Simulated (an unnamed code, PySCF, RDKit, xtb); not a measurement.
# Solving CaCP, step by step, part 2 of 2

Only the formula CaCP is given (odd number of electrons). Aim: find the structure of lowest free energy at 298.15 K, then its properties.

xtb, the unnamed code and PySCF; isolated molecules. The steps go on from the part before.

### 14 The cation at the same geometry (PBE0/def2-TZVPD)

The input, input.yaml:

```yaml
crystal:
  periodic: [false, false, false]
  atoms:
    - {symbol: C, position_ang: [0.000000, 0.000000, -0.252747]}
    - {symbol: Ca, position_ang: [0.000000, 0.000000, 2.065905]}
    - {symbol: P, position_ang: [0.000000, 0.000000, -1.813158]}
basis:
  gaussian:
    orbitals: def2-TZVPD
total_charge: 1
hamiltonian:
  xc: {name: PBE0}
```

On the command line:

```sh
$ dft run input.yaml --threads 2 --pin off --max-ram 4350MiB --events-out events.jsonl --progress --plain --runs-dir runs
```

What it wrote:

```text
Warning: RAYON_NUM_THREADS=2 ignored (pool sized by the plan → 2); use --threads N
Functional definition: PBE0
  name "PBE0"
  parameter a = 0.25
  parameter kappa = 0.804
  parameter beta = 0.06672455060314922
  exchange = (1 - a)*pbe_x(kappa = kappa, mu = beta*pi^2/3) + a*exact_x
  correlation = pbe_c(beta = beta)
865 factors; their error is unknown
mean field evaluation 1: about -28723.4761 eV, gradient 9.7e1 eV
mean field evaluation 2: about -28643.5217 eV, gradient 1.4e2 eV
mean field evaluation 4: about -28745.2987 eV, gradient 2.2e1 eV
mean field evaluation 8: about -28746.8231 eV, gradient 1.8e-1 eV
mean field evaluation 16: about -28746.9008 eV, gradient 1.4e-5 eV
mean field -28746.90078819 eV, -1056.4291186167 hartree, gradient 1.4e-5 eV, S^2 0.000000; 0 other end points of the search recorded, 0 dependent functions left out
reference -28746.90082164 eV, -1056.4291198462 hartree; 20, 20 occupied and 96, 96 virtual orbitals, 865 factors
Total energy: -28746.90082164 eV, -1056.4291198462 hartree
```

It took 2.5 s on 2 threads of Arm Neoverse N1, shared host.

Difference from the parent: 5.78 eV. Only this spin of the product was run; a higher spin can lie lower.

### 15 The anion at the same geometry (PBE0/def2-TZVPD)

The input, input.yaml:

```yaml
crystal:
  periodic: [false, false, false]
  atoms:
    - symbol: C
      position_ang: [0.000000, 0.000000, -0.252747]
    - symbol: Ca
      position_ang: [0.000000, 0.000000, 2.065905]
    - symbol: P
      position_ang: [0.000000, 0.000000, -1.813158]
basis:
  gaussian:
    orbitals: def2-TZVPD
hamiltonian:
  xc: pbe0
total_charge: -1
scf:
  lower_state_search: "off"
```

On the command line:

```sh
$ dft run input.yaml --threads 2 --pin off --max-ram 4350MiB --events-out events.jsonl --progress --plain --runs-dir runs
```

What it wrote (excerpt; [...] marks lines left out):

```text
Warning: RAYON_NUM_THREADS=2 ignored (pool sized by the plan → 2); use --threads N
Functional definition: PBE0
  name "PBE0"
[...]
865 factors; their error is unknown
[...]
mean field -28753.66432751 eV, -1056.6776741022 hartree, gradient 4.3e-6 eV, S^2 0.000000; 0 other end points of the search recorded, 0 dependent functions left out
reference -28753.66435157 eV, -1056.6776749864 hartree; 21, 21 occupied and 95, 95 virtual orbitals, 865 factors
Total energy: -28753.66435157 eV, -1056.6776749864 hartree
Checks for a lower state left out: stability, starts, cluster_reference, orbital_swaps, neighbouring_geometries, increment
```

It took 1.7 s on 2 threads of Arm Neoverse N1, shared host.

Parent less the species with the added electron: 0.98 eV.

### 16 The quartet at the same geometry (PBE0/def2-TZVPD)

Edit input.yaml of step 15 so:

```diff
@@ -10,8 +10,4 @@
 basis:
-  gaussian:
-    orbitals: def2-TZVPD
-hamiltonian:
-  xc: pbe0
-total_charge: -1
-scf:
-  lower_state_search: "off"
+  gaussian: {orbitals: def2-TZVPD}
+magnetization: {spin_polarized: true, initial_magnetization: 3}
+hamiltonian: {xc: pbe0}
```

On the command line:

```sh
$ dft run input.yaml --threads 2 --pin off --max-ram 4350MiB --events-out events.jsonl --progress --plain --runs-dir runs
```

What it wrote:

```text
Warning: RAYON_NUM_THREADS=2 ignored (pool sized by the plan → 2); use --threads N
Functional definition: PBE0
  name "PBE0"
  parameter a = 0.25
  parameter kappa = 0.804
  parameter beta = 0.06672455060314922
  exchange = (1 - a)*pbe_x(kappa = kappa, mu = beta*pi^2/3) + a*exact_x
  correlation = pbe_c(beta = beta)
865 factors; their error is unknown
mean field evaluation 1: about -28732.0172 eV, gradient 5.0e1 eV
mean field evaluation 2: about -28477.7743 eV, gradient 1.2e2 eV
mean field evaluation 4: about -28740.1772 eV, gradient 3.3e1 eV
mean field evaluation 8: about -28748.7517 eV, gradient 2.2e-1 eV
mean field evaluation 16: about -28748.8307 eV, gradient 2.2e-3 eV
mean field evaluation 32: about -28748.8476 eV, gradient 6.7e-1 eV
mean field evaluation 64: about -28747.2382 eV, gradient 4.4e-1 eV
mean field -28749.53391780 eV, -1056.5258843453 hartree, gradient 3.5e-5 eV, S^2 3.760471; 6 other end points of the search recorded, 0 dependent functions left out
reference -28749.53394816 eV, -1056.5258854610 hartree; 22, 19 occupied and 94, 97 virtual orbitals, 865 factors
Total energy: -28749.53394816 eV, -1056.5258854610 hartree
```

Run time: 30 s. Hardware: 2 threads of Arm Neoverse N1, shared host; peak memory 0.35 GiB.

It lies 3.15 eV above the doublet.

### 17 Stability of the SCF solution (PBE0/def2-SVP)

The input, start.xyz:

```xyz
3
CCaP
C      0.000000     0.000000    -0.252747
Ca     0.000000     0.000000     2.065905
P      0.000000     0.000000    -1.813158
```

The input, input.py:

```python
from pyscf import gto, dft

molecule = gto.Mole()
molecule.atom = 'start.xyz'
molecule.verbose = 3
molecule.basis = 'def2-svp'
molecule.charge = 0
molecule.max_memory = 3100
molecule.spin = 1
molecule.build()

ks = dft.UKS(molecule, xc='pbe0')
ks = ks.density_fit(auxbasis='def2-universal-jkfit')
ks.grids.level = 3
ks.max_cycle = 100
ks.kernel()
if not ks.converged:
    ks = ks.newton().run(ks.mo_coeff, ks.mo_occ)

etot = ks.e_tot
print(f'total energy: {etot:.8f} hartree')
mo_i, mo_e, stable_i, stable_e = ks.stability(internal=True, external=True, return_status=True)
print('stable: internal', stable_i, 'external', stable_e)
```

On the command line:

```sh
$ OMP_NUM_THREADS=2 python input.py
```

What it wrote:

```text
WARN: HOMO -0.134019803711316 >= LUMO -0.134019803711314

converged SCF energy = -1056.39569844737  <S^2> = 0.75041205  2S+1 = 2.000412
total energy: -1056.39569845 hartree
<class 'pyscf.df.df_jk.DFUKS'> wavefunction is stable in the internal stability analysis
<class 'pyscf.df.df_jk.DFUKS'> wavefunction is stable in the real -> complex stability analysis
<class 'pyscf.df.df_jk.DFUKS'> wavefunction has an UHF/UKS -> GHF/GKS instability
stable: internal True external False
```

The stability test raises a flag; for an open shell a flag towards a general spinor solution can be the free rotation of the spin.

### 18 Results

The summary covers parts 1 to 2.

```
                                                    quantity                                                                  value
                                      lowest structure found                                                P#[C][Ca], doublet, C∞v
                                                      funnel  5 starts, 2 minima at GFN2-xTB, 2 screening runs, 2 relaxed, 1 ranked
harmonic wavenumbers, lowest and highest (PBE0-D4/def2-TZVP)                                                       96 and 1381 cm⁻¹
                         rotational constants, same geometry                                                           0.06315 cm⁻¹
                             dipole moment (PBE0/def2-TZVPD)                                                                 3.42 D
        HOMO energy (highest over α and β) (PBE0/def2-TZVPD)                                                               -4.32 eV
         LUMO energy (lowest over α and β) (PBE0/def2-TZVPD)                                                               -2.07 eV
                       lowest excitation (TD-PBE0/def2-SVPD)                                                    1.78 eV (f = 0.090)
          vertical ionisation energy (to the singlet cation)                                                                5.78 eV
                                  vertical electron affinity                                                                0.98 eV
                               vertical quartet less doublet                                                               +3.15 eV
```

**Reading.** The lowest structure found is `P#[C][Ca]`. Only this structure reached the final ranking, so no rival was compared at the last level. A large T1 diagnostic among the finalists warns that one reference determinant may not suffice. It concerns: the winner. The stability test raises a flag; for an open shell a flag towards a general spinor solution can be the free rotation of the spin. The search is not exhaustive (a finite list of starts, one conformer a finalist), so a lower isomer can't be ruled out.
